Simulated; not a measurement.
# YbSe: the cost of one run

Program: an electronic-structure code. Level of theory: reference: DFT r2SCAN, plane waves, PAW, scalar-relativistic, no spin polarisation. These are calculated values, not measurements.

**1. The structure to begin with**

Symmetry: Fm-3m, No. 225, cubic system. The conventional cell has a = 5.672 Å, b = 5.672 Å, c = 5.672 Å, α = 90.00°, β = 90.00°, γ = 90.00°. Se (site symmetry m-3m) has 6 Yb at 2.84 Å as nearest neighbours. Yb (site symmetry m-3m) has 6 Se at 2.84 Å as nearest neighbours.

Coordinates:

```cif
data_structure
_symmetry_space_group_name_H-M 'P 1'
_symmetry_Int_Tables_number 1
_cell_length_a 4.0108
_cell_length_b 4.0108
_cell_length_c 4.0108
_cell_angle_alpha 60.000
_cell_angle_beta 60.000
_cell_angle_gamma 60.000
_cell_volume 45.62
loop_
_atom_site_label
_atom_site_type_symbol
_atom_site_fract_x
_atom_site_fract_y
_atom_site_fract_z
_atom_site_occupancy
Se1 Se 0.50000 0.50000 0.50000 1
Yb1 Yb 0.00000 0.00000 0.00000 1
```

**2. Reference**

input.yaml reads:

```yaml
crystal:
  lattice:
    - [0.0, 2.836058, 2.836058]
    - [2.836058, 0.0, 2.836058]
    - [2.836058, 2.836058, 0.0]
  atoms:
    - { symbol: Se, position: [0.5, 0.5, 0.5] }
    - { symbol: Yb, position: [0.0, 0.0, 0.0] }
  symmetry: { tolerance: 0.0003 }
kpoints:
  mp_grid: { grid: [6, 6, 6], shift: [0, 0, 0] }
magnetization:
  spin_polarized: false
scf:
  occupations: { method: fermi_dirac }
hamiltonian:
  pseudopotentials: { kind: paw }
  xc: r2scan
basis:
  ecutwfc: 500
output:
  forces: true
  stress: true
  eigenvalues: true
```

The run is started by

```bash
$ dft run input.yaml --threads 1 --pin off --max-ram 2560MiB --backend cpu --events-out ev --progress --plain --runs-dir out
```

Q: Estimate wall time and peak memory on 1 thread of an x86-64 CPU, shared host.

About 5.2 s, with a peak of 0.56 GiB.
